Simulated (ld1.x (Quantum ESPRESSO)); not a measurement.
# Eu: generating and testing an ultrasoft potential, part 2 of 2

Task: generate the file, and judge it by its errors in other configurations, its logarithmic derivatives, its ghosts and its cutoff.

ld1.x (Quantum ESPRESSO) 7.5; LDA (PW92), scalar-relativistic. Earlier steps stand in the parts before.

## Step 3: Transferability test

The input, Eu.test.in:

```
 &input
   title='Eu', zed=63., rel=1, dft='PW', iswitch=2,
   config='[Xe] 4f7 5d0 6s2 6p0'
 /
 &test
   file_pseudo='Eu.UPF', nconf=10,
   configts(1)='4f7 5s2 5p6 5d0 6s2 6p0',
   configts(2)='4f7 5s2 5p6 5d0 6s1 6p0',
   configts(3)='4f7 5s2 5p6 5d0 6s0 6p0',
   configts(4)='4f6 5s2 5p6 5d0 6s0 6p0',
   configts(5)='4f7 5s2 5p6 5d0 6s1.5 6p0',
   configts(6)='4f7 5s2 5p6 5d1 6s0 6p0',
   configts(7)='4f7 5s2 5p6 5d0.5 6s1.5 6p0',
   configts(8)='4f7 5s2 5p6 5d1 6s1 6p0',
   configts(9)='4f7 5s2 5p6 5d0 6s2 6p0', lsdts(9)=1,
   configts(10)='4f7 5s2 5p6 5d0 6s1 6p0', lsdts(10)=1
 /
```

Launch:

```bash
ld1.x < Eu.test.in > Eu.test.out
```

Eu.test.out, the pseudopotential blocks, each with the warnings that came before it:

```text
     ---------------------- Testing the pseudopotential ----------------------

     Eu
     scalar relativistic calculation

     atomic number is 63.00   valence charge is 17.00
     dft =PW   lsd =0 sic =0 latt =0  beta=0.20 tr2=1.0E-14
     mesh =1261 r(mesh) = 100.16965 xmin = -7.00 dx = 0.01250

     n l     nl             e AE (Ry)        e PS (Ry)    De AE-PS (Ry)
     4 3     4F   1( 7.00)       -0.21445       -0.21440       -0.00005
     1 0     5S   1( 2.00)       -3.29236       -3.29235       -0.00001
     2 1     5P   1( 6.00)       -1.75480       -1.75479       -0.00001
     3 2     5D   1( 0.00)       -0.12587       -0.12583       -0.00004
     2 0     6S   1( 2.00)       -0.27670       -0.27669       -0.00000
     3 1     6P   1( 0.00)       -0.09140       -0.09140        0.00000

     eps = 5.1E-15  iter =  8

     Etot =  -21673.361122 Ry,  -10836.680561 Ha, -294881.100369 eV
     Etotps =  -233.961797 Ry,    -116.980899 Ha,   -3183.212418 eV

     Ekin =      67.174987 Ry,      33.587493 Ha,     913.962253 eV
     Encl =    -608.568638 Ry,    -304.284319 Ha,   -8279.998139 eV
     Ehrt =     188.401358 Ry,      94.200679 Ha,    2563.331060 eV
     Ecxc =     -62.557739 Ry,     -31.278869 Ha,    -851.141395 eV
     (Ecc =     -30.348898 Ry,     -15.174449 Ha,    -412.917798 eV)
     Epseu=     181.588235 Ry,      90.794118 Ha,    2470.633803 eV

     ---------------------- End of pseudopotential test ----------------------

     ---------------------- Testing the pseudopotential ----------------------

     Eu
     scalar relativistic calculation

     atomic number is 63.00   valence charge is 17.00
     dft =PW   lsd =0 sic =0 latt =0  beta=0.20 tr2=1.0E-14
     mesh =1261 r(mesh) = 100.16965 xmin = -7.00 dx = 0.01250

     n l     nl             e AE (Ry)        e PS (Ry)    De AE-PS (Ry)
     4 3     4F   1( 7.00)       -0.67492       -0.67566        0.00074
     1 0     5S   1( 2.00)       -3.75757       -3.76043        0.00285
     2 1     5P   1( 6.00)       -2.21828       -2.21982        0.00154
     3 2     5D   1( 0.00)       -0.54173       -0.53687       -0.00486
     2 0     6S   1( 1.00)       -0.64583       -0.64607        0.00025
     3 1     6P   1( 0.00)       -0.40275       -0.40154       -0.00121

     eps = 2.9E-15  iter = 10

     Etot =  -21672.903842 Ry,  -10836.451921 Ha, -294874.878758 eV
     Etotps =  -233.504271 Ry,    -116.752135 Ha,   -3176.987451 eV
     dEtot_ae =       0.457280 Ry
     dEtot_ps =       0.457527 Ry,   Delta E=      -0.000247 Ry

     Ekin =      66.641843 Ry,      33.320922 Ha,     906.708469 eV
     Encl =    -600.865172 Ry,    -300.432586 Ha,   -8175.187140 eV
     Ehrt =     180.805892 Ry,      90.402946 Ha,    2459.989478 eV
     Ecxc =     -62.262269 Ry,     -31.131135 Ha,    -847.121328 eV
     (Ecc =     -30.348898 Ry,     -15.174449 Ha,    -412.917798 eV)
     Epseu=     182.175436 Ry,      91.087718 Ha,    2478.623071 eV

     ---------------------- End of pseudopotential test ----------------------

     ---------------------- Testing the pseudopotential ----------------------

     Eu
     scalar relativistic calculation

     atomic number is 63.00   valence charge is 17.00
     dft =PW   lsd =0 sic =0 latt =0  beta=0.20 tr2=1.0E-14
     mesh =1261 r(mesh) = 100.16965 xmin = -7.00 dx = 0.01250

     n l     nl             e AE (Ry)        e PS (Ry)    De AE-PS (Ry)
     4 3     4F   1( 7.00)       -1.20862       -1.21296        0.00434
     1 0     5S   1( 2.00)       -4.29760       -4.30665        0.00906  !
     2 1     5P   1( 6.00)       -2.75379       -2.75942        0.00563  !
     3 2     5D   1( 0.00)       -1.01304       -1.00559       -0.00745  !
     2 0     6S   1( 0.00)       -1.02694       -1.02821        0.00127
     3 1     6P   1( 0.00)       -0.71703       -0.69824       -0.01879  !

     eps = 1.5E-15  iter =  9

     Etot =  -21672.063311 Ry,  -10836.031655 Ha, -294863.442746 eV
     Etotps =  -232.662790 Ry,    -116.331395 Ha,   -3165.538517 eV
     dEtot_ae =       1.297811 Ry
     dEtot_ps =       1.299008 Ry,   Delta E=      -0.001196 Ry

     Ekin =      65.500537 Ry,      32.750268 Ha,     891.180204 eV
     Encl =    -591.911702 Ry,    -295.955851 Ha,   -8053.368973 eV
     Ehrt =     172.425676 Ry,      86.212838 Ha,    2345.970840 eV
     Ecxc =     -61.955683 Ry,     -30.977841 Ha,    -842.950005 eV
     (Ecc =     -30.348898 Ry,     -15.174449 Ha,    -412.917798 eV)
     Epseu=     183.278382 Ry,      91.639191 Ha,    2493.629417 eV

     ---------------------- End of pseudopotential test ----------------------

     Warning: n=1, l=0 expected 0 nodes, found 1
     Warning: n=2, l=1 expected 0 nodes, found 2
     ---------------------- Testing the pseudopotential ----------------------

     Eu
     scalar relativistic calculation

     atomic number is 63.00   valence charge is 17.00
     dft =PW   lsd =0 sic =0 latt =0  beta=0.20 tr2=1.0E-14
     mesh =1261 r(mesh) = 100.16965 xmin = -7.00 dx = 0.01250

     n l     nl             e AE (Ry)        e PS (Ry)    De AE-PS (Ry)
     4 3     4F   1( 6.00)       -2.45740       -2.63217        0.17477  !
     1 0     5S   1( 2.00)       -5.37552       -5.46316        0.08764  !
     2 1     5P   1( 6.00)       -3.75936       -3.84460        0.08524  !
     3 2     5D   1( 0.00)       -1.82003       -1.81910       -0.00093
     2 0     6S   1( 0.00)       -1.63385       -1.64222        0.00837  !
     3 1     6P   1( 0.00)       -1.23703       -1.05891       -0.17812  !

     eps = 7.5E-15  iter = 10

     Etot =  -21670.246432 Ry,  -10835.123216 Ha, -294838.722857 eV
     Etotps =  -230.773150 Ry,    -115.386575 Ha,   -3139.828660 eV
     dEtot_ae =       3.114690 Ry
     dEtot_ps =       3.188647 Ry,   Delta E=      -0.073958 Ry

     Ekin =      61.892546 Ry,      30.946273 Ha,     842.090988 eV
     Encl =    -562.140362 Ry,    -281.070181 Ha,   -7648.309252 eV
     Ehrt =     154.046278 Ry,      77.023139 Ha,    2095.906389 eV
     Ecxc =     -60.305429 Ry,     -30.152714 Ha,    -820.497158 eV
     (Ecc =     -30.348898 Ry,     -15.174449 Ha,    -412.917798 eV)
     Epseu=     175.733816 Ry,      87.866908 Ha,    2390.980373 eV

     ---------------------- End of pseudopotential test ----------------------

     ---------------------- Testing the pseudopotential ----------------------

     Eu
     scalar relativistic calculation

     atomic number is 63.00   valence charge is 17.00
     dft =PW   lsd =0 sic =0 latt =0  beta=0.20 tr2=1.0E-14
     mesh =1261 r(mesh) = 100.16965 xmin = -7.00 dx = 0.01250

     n l     nl             e AE (Ry)        e PS (Ry)    De AE-PS (Ry)
     4 3     4F   1( 7.00)       -0.43396       -0.43403        0.00007
     1 0     5S   1( 2.00)       -3.51410       -3.51517        0.00106
     2 1     5P   1( 6.00)       -1.97597       -1.97646        0.00048
     3 2     5D   1( 0.00)       -0.32439       -0.32185       -0.00254
     2 0     6S   1( 1.50)       -0.45553       -0.45560        0.00006
     3 1     6P   1( 0.00)       -0.24072       -0.24077        0.00005

     eps = 2.2E-15  iter = 10

     Etot =  -21673.178696 Ry,  -10836.589348 Ha, -294878.618338 eV
     Etotps =  -233.779299 Ry,    -116.889650 Ha,   -3180.729403 eV
     dEtot_ae =       0.182426 Ry
     dEtot_ps =       0.182498 Ry,   Delta E=      -0.000072 Ry

     Ekin =      66.973153 Ry,      33.486577 Ha,     911.216171 eV
     Encl =    -604.898800 Ry,    -302.449400 Ha,   -8230.067437 eV
     Ehrt =     184.732209 Ry,      92.366104 Ha,    2513.409744 eV
     Ecxc =     -62.414928 Ry,     -31.207464 Ha,    -849.198354 eV
     (Ecc =     -30.348898 Ry,     -15.174449 Ha,    -412.917798 eV)
     Epseu=     181.829066 Ry,      90.914533 Ha,    2473.910474 eV

     ---------------------- End of pseudopotential test ----------------------

     Warning: n=3, l=2 expected 0 nodes, found 2
     ---------------------- Testing the pseudopotential ----------------------

     Eu
     scalar relativistic calculation

     atomic number is 63.00   valence charge is 17.00
     dft =PW   lsd =0 sic =0 latt =0  beta=0.20 tr2=1.0E-14
     mesh =1261 r(mesh) = 100.16965 xmin = -7.00 dx = 0.01250

     n l     nl             e AE (Ry)        e PS (Ry)    De AE-PS (Ry)
     4 3     4F   1( 7.00)       -0.54806       -0.51771       -0.03036  !
     1 0     5S   1( 2.00)       -3.62388       -3.62940        0.00552  !
     2 1     5P   1( 6.00)       -2.09194       -2.09496        0.00301
     3 2     5D   1( 1.00)       -0.45529       -0.44505       -0.01023  !
     2 0     6S   1( 0.00)       -0.58462       -0.58812        0.00349
     3 1     6P   1( 0.00)       -0.35612       -0.36641        0.01030  !

     eps = 8.0E-16  iter = 32

     Etot =  -21672.786332 Ry,  -10836.393166 Ha, -294873.279955 eV
     Etotps =  -233.374725 Ry,    -116.687363 Ha,   -3175.224894 eV
     dEtot_ae =       0.574790 Ry
     dEtot_ps =       0.587072 Ry,   Delta E=      -0.012282 Ry

     Ekin =      65.711559 Ry,      32.855779 Ha,     894.051301 eV
     Encl =    -604.363492 Ry,    -302.181746 Ha,   -8222.784205 eV
     Ehrt =     183.056568 Ry,      91.528284 Ha,    2490.611491 eV
     Ecxc =     -62.491841 Ry,     -31.245920 Ha,    -850.244805 eV
     (Ecc =     -30.348898 Ry,     -15.174449 Ha,    -412.917798 eV)
     Epseu=     184.712480 Ry,      92.356240 Ha,    2513.141324 eV

     ---------------------- End of pseudopotential test ----------------------

     ---------------------- Testing the pseudopotential ----------------------

     Eu
     scalar relativistic calculation

     atomic number is 63.00   valence charge is 17.00
     dft =PW   lsd =0 sic =0 latt =0  beta=0.20 tr2=1.0E-14
     mesh =1261 r(mesh) = 100.16965 xmin = -7.00 dx = 0.01250

     n l     nl             e AE (Ry)        e PS (Ry)    De AE-PS (Ry)
     4 3     4F   1( 7.00)       -0.17312       -0.15615       -0.01697  !
     1 0     5S   1( 2.00)       -3.24764       -3.25403        0.00638  !
     2 1     5P   1( 6.00)       -1.71266       -1.71741        0.00475
     3 2     5D   1( 0.50)       -0.10318       -0.09621       -0.00697  !
     2 0     6S   1( 1.50)       -0.26300       -0.26503        0.00203
     3 1     6P   1( 0.00)       -0.08574       -0.08921        0.00346

     eps = 6.7E-15  iter = 23

     Etot =  -21673.283385 Ry,  -10836.641692 Ha, -294880.042703 eV
     Etotps =  -233.880360 Ry,    -116.940180 Ha,   -3182.104409 eV
     dEtot_ae =       0.077737 Ry
     dEtot_ps =       0.081437 Ry,   Delta E=      -0.003700 Ry

     Ekin =      66.663262 Ry,      33.331631 Ha,     906.999881 eV
     Encl =    -610.168774 Ry,    -305.084387 Ha,   -8301.769091 eV
     Ehrt =     189.154769 Ry,      94.577384 Ha,    2573.581736 eV
     Ecxc =     -62.644735 Ry,     -31.322368 Ha,    -852.325044 eV
     (Ecc =     -30.348898 Ry,     -15.174449 Ha,    -412.917798 eV)
     Epseu=     183.115119 Ry,      91.557559 Ha,    2491.408110 eV

     ---------------------- End of pseudopotential test ----------------------

     ---------------------- Testing the pseudopotential ----------------------

     Eu
     scalar relativistic calculation

     atomic number is 63.00   valence charge is 17.00
     dft =PW   lsd =0 sic =0 latt =0  beta=0.20 tr2=1.0E-14
     mesh =1261 r(mesh) = 100.16965 xmin = -7.00 dx = 0.01250

     n l     nl             e AE (Ry)        e PS (Ry)    De AE-PS (Ry)
     4 3     4F   1( 7.00)       -0.14257       -0.12092       -0.02165  !
     1 0     5S   1( 2.00)       -3.21402       -3.22521        0.01119  !
     2 1     5P   1( 6.00)       -1.68106       -1.69025        0.00919  !
     3 2     5D   1( 1.00)       -0.08772       -0.08294       -0.00478
     2 0     6S   1( 1.00)       -0.25369       -0.25804        0.00435
     3 1     6P   1( 0.00)       -0.08324       -0.08871        0.00547  !

     eps = 4.8E-15  iter = 29

     Etot =  -21673.201889 Ry,  -10836.600945 Ha, -294878.933899 eV
     Etotps =  -233.794230 Ry,    -116.897115 Ha,   -3180.932541 eV
     dEtot_ae =       0.159233 Ry
     dEtot_ps =       0.167568 Ry,   Delta E=      -0.008335 Ry

     Ekin =      66.320232 Ry,      33.160116 Ha,     902.332725 eV
     Encl =    -610.981352 Ry,    -305.490676 Ha,   -8312.824784 eV
     Ehrt =     189.654949 Ry,      94.827474 Ha,    2580.387032 eV
     Ecxc =     -62.695346 Ry,     -31.347673 Ha,    -853.013643 eV
     (Ecc =     -30.348898 Ry,     -15.174449 Ha,    -412.917798 eV)
     Epseu=     183.907288 Ry,      91.953644 Ha,    2502.186128 eV

     ---------------------- End of pseudopotential test ----------------------

     ---------------------- Testing the pseudopotential ----------------------

     Eu
     scalar relativistic calculation

     atomic number is 63.00   valence charge is 17.00
     dft =PW   lsd =1 sic =0 latt =0  beta=0.20 tr2=1.0E-14
     mesh =1261 r(mesh) = 100.16965 xmin = -7.00 dx = 0.01250

     n l     nl             e AE (Ry)        e PS (Ry)    De AE-PS (Ry)
     4 3     4F   1( 7.00)       -0.31136       -0.35434        0.04298  !
     1 0     5S   1( 1.00)       -3.36427       -3.34036       -0.02391  !
     2 1     5P   1( 3.00)       -1.81031       -1.80033       -0.00998  !
     3 2     5D   1( 0.00)       -0.14329       -0.09944       -0.04385  !
     2 0     6S   1( 1.00)       -0.28411       -0.28304       -0.00106
     3 1     6P   1( 0.00)       -0.09467       -0.08696       -0.00771  !
     4 3     4F   2( 0.00)        0.00120        0.00036        0.00084
     1 0     5S   2( 1.00)       -3.14547       -3.13950       -0.00597  !
     2 1     5P   2( 3.00)       -1.64568       -1.59726       -0.04842  !
     3 2     5D   2( 0.00)       -0.09816       -0.07562       -0.02254  !
     2 0     6S   2( 1.00)       -0.26456       -0.26168       -0.00288
     3 1     6P   2( 0.00)       -0.08719       -0.11334        0.02616  !

     eps = 6.5E-15  iter = 18

     Etot =  -21673.947593 Ry,  -10836.973796 Ha, -294889.079708 eV
     Etotps =  -234.921186 Ry,    -117.460593 Ha,   -3196.265563 eV
     dEtot_ae =      -0.586471 Ry
     dEtot_ps =      -0.959388 Ry,   Delta E=       0.372918 Ry

     Ekin =      67.678357 Ry,      33.839178 Ha,     920.810954 eV
     Encl =    -611.670387 Ry,    -305.835194 Ha,   -8322.199579 eV
     Ehrt =     189.578830 Ry,      94.789415 Ha,    2579.351379 eV
     Ecxc =     -63.740826 Ry,     -31.870413 Ha,    -867.238113 eV
     (Ecc =     -30.348898 Ry,     -15.174449 Ha,    -412.917798 eV)
     Epseu=     183.232840 Ry,      91.616420 Ha,    2493.009797 eV

     ---------------------- End of pseudopotential test ----------------------

     ---------------------- Testing the pseudopotential ----------------------

     Eu
     scalar relativistic calculation

     atomic number is 63.00   valence charge is 17.00
     dft =PW   lsd =1 sic =0 latt =0  beta=0.20 tr2=1.0E-14
     mesh =1261 r(mesh) = 100.16965 xmin = -7.00 dx = 0.01250

     n l     nl             e AE (Ry)        e PS (Ry)    De AE-PS (Ry)
     4 3     4F   1( 7.00)       -0.77281       -0.82091        0.04810  !
     1 0     5S   1( 1.00)       -3.82750       -3.80451       -0.02299  !
     2 1     5P   1( 3.00)       -2.27273       -2.26308       -0.00965  !
     3 2     5D   1( 0.00)       -0.57194       -0.51974       -0.05220  !
     2 0     6S   1( 1.00)       -0.67168       -0.66858       -0.00310
     3 1     6P   1( 0.00)       -0.42158       -0.40166       -0.01992  !
     4 3     4F   2( 0.00)       -0.43506       -0.27340       -0.16166  !
     1 0     5S   2( 1.00)       -3.60393       -3.59879       -0.00515  !
     2 1     5P   2( 3.00)       -2.09910       -2.05167       -0.04742  !
     3 2     5D   2( 0.00)       -0.47801       -0.44846       -0.02955  !
     2 0     6S   2( 0.00)       -0.59178       -0.58645       -0.00533  !
     3 1     6P   2( 0.00)       -0.36083       -0.46594        0.10512  !

     eps = 3.1E-15  iter = 18

     Etot =  -21673.519001 Ry,  -10836.759500 Ha, -294883.248418 eV
     Etotps =  -234.496535 Ry,    -117.248268 Ha,   -3190.487898 eV
     dEtot_ae =      -0.157879 Ry
     dEtot_ps =      -0.534738 Ry,   Delta E=       0.376859 Ry

     Ekin =      67.177345 Ry,      33.588673 Ha,     913.994342 eV
     Encl =    -603.711716 Ry,    -301.855858 Ha,   -8213.916340 eV
     Ehrt =     182.018548 Ry,      91.009274 Ha,    2476.488503 eV
     Ecxc =     -63.465699 Ry,     -31.732849 Ha,    -863.494819 eV
     (Ecc =     -30.348898 Ry,     -15.174449 Ha,    -412.917798 eV)
     Epseu=     183.484986 Ry,      91.742493 Ha,    2496.440416 eV

     ---------------------- End of pseudopotential test ----------------------
```

Energies count from the reference configuration 4f7 5s2 5p6 5d0 6s2 6p0; the error is all-electron less pseudo. Spin-polarised rows fill open shells by Hund's rule and count from the unpolarised reference. A star marks tests that logged a warning.

| valence configuration | charge | ΔE all-electron (eV) | error AE − PS (meV) |
| --- | --- | --- | --- |
| 4f7 5s2 5p6 5d0 6s1 6p0 | +1 | 6.222 | -3.4 |
| 4f7 5s2 5p6 5d0 6s0 6p0 | +2 | 17.658 | -16 |
| 4f6 5s2 5p6 5d0 6s0 6p0 * | +3 | 42.378 | -1006 |
| 4f7 5s2 5p6 5d0 6s1.5 6p0 | +0.5 | 2.482 | -1.0 |
| 4f7 5s2 5p6 5d1 6s0 6p0 * | +1 | 7.820 | -167 |
| 4f7 5s2 5p6 5d0.5 6s1.5 6p0 | 0 | 1.058 | -50 |
| 4f7 5s2 5p6 5d1 6s1 6p0 | 0 | 2.166 | -113 |
| 4f7 5s2 5p6 5d0 6s2 6p0 (spin-polarised) | 0 | -7.979 | +5074 |
| 4f7 5s2 5p6 5d0 6s1 6p0 (spin-polarised) | +1 | -2.148 | +5127 |

## Step 4: Logarithmic derivatives

Taken from the files of the generation run. The phase is arctan(r·u′/u) with u = r·R, unwrapped, with energies in Ry. A pole is an energy at which the radial function vanishes at the test radius. The pseudo phase is shifted by a multiple of π to meet the all-electron one at the reference energy. Levels narrower than the energy grid can be missing from the poles. Left out: s, p, where the overlap operator is not positive , so their phases aren't trusted. The last column is the largest difference on the grid between −1 and +1 Ry.

| channel | radius (bohr) | reference (Ry) | poles AE | poles PS | window around the reference with phases within 0.05 rad (Ry) | largest difference near zero (rad) |
| --- | --- | --- | --- | --- | --- | --- |
| d | 3.49 | -0.13 | 0.32, 3.94 | 0.32, 3.77 | below 4.4 | 0.000 |
| f | 3.49 | -0.21 | -0.20, 2.46 | -0.20, 2.46 | the whole range | 0.000 |

Phases (rad) along the scan:

| E (Ry) | f AE | f PS | d AE | d PS |
| --- | --- | --- | --- | --- |
| -5.00 | 1.448 | 1.448 | 1.441 | 1.441 |
| -4.48 | 1.442 | 1.442 | 1.434 | 1.434 |
| -3.96 | 1.435 | 1.435 | 1.425 | 1.425 |
| -3.44 | 1.426 | 1.426 | 1.413 | 1.413 |
| -2.92 | 1.415 | 1.415 | 1.399 | 1.399 |
| -2.40 | 1.402 | 1.402 | 1.380 | 1.380 |
| -1.88 | 1.385 | 1.385 | 1.352 | 1.352 |
| -1.36 | 1.361 | 1.361 | 1.306 | 1.306 |
| -0.84 | 1.322 | 1.322 | 1.203 | 1.203 |
| -0.32 | 1.198 | 1.198 | 0.594 | 0.594 |
| 0.20 | -1.943 | -1.943 | -1.487 | -1.487 |
| 0.72 | -2.273 | -2.273 | -1.734 | -1.734 |
| 1.24 | -3.769 | -3.769 | -1.958 | -1.958 |
| 1.76 | -4.494 | -4.494 | -2.860 | -2.870 |
| 2.28 | -4.674 | -4.674 | -4.276 | -4.285 |
| 2.80 | -4.775 | -4.775 | -4.545 | -4.552 |
| 3.32 | -4.883 | -4.883 | -4.644 | -4.654 |
| 3.84 | -5.133 | -5.132 | -4.703 | -4.721 |
| 4.36 | -6.774 | -6.772 | -4.750 | -4.798 |
| 4.88 | -7.588 | -7.588 | -4.798 | -5.220 |

## Step 5: Plane-wave convergence, by spherical Bessel functions

This step uses the generator's waves and projectors in a separate script. Basis: spherical Bessel functions vanishing at 20 bohr, q² up to the cutoff; potential fixed at the reference.

No cutoffs are read. The overlap operator is not positive in s, p (lowest eigenvalue -1.559), so the test is not defined there. The ghost test is not conclusive.

## Step 6: Summary of results

What follows sums up all 2 parts.

```
                                                quantity                                                                   value
                                                 cutoffs                                                          not determined
                                            bound ghosts                                                          not determined
         largest test error (AE − PS), unpolarised tests  -1006 meV, for 4f6 5s2 5p6 5d0 6s0 6p0 (one of 2 tests with a warning)
largest phase difference near zero energy, channels read                                                               0.000 rad
         lowest eigenvalue of the overlap (Bessel basis)                                                              -1.559 (p)
               density cutoff estimated by the generator                                                                  506 Ry
```

The overlap operator is not positive definite in s, p, so a plane-wave run would break down once the basis is large enough. The worst unpolarised test, 4f6 5s2 5p6 5d0 6s0 6p0, is off by 1006 meV on 42.4 eV; by total energies transferability rates as poor. The spin-polarised tests miss by far more, up to 5127 meV (4f7 5s2 5p6 5d0 6s1 6p0). No cutoffs are read. Ghosts could not be judged. Near zero energy the phases of the channels with partial waves that could be evaluated agree within 0.001 rad.

Run time: the calculation behind this needed 3.1 s on one thread of Arm Neoverse V2. The machine was shared with other jobs.
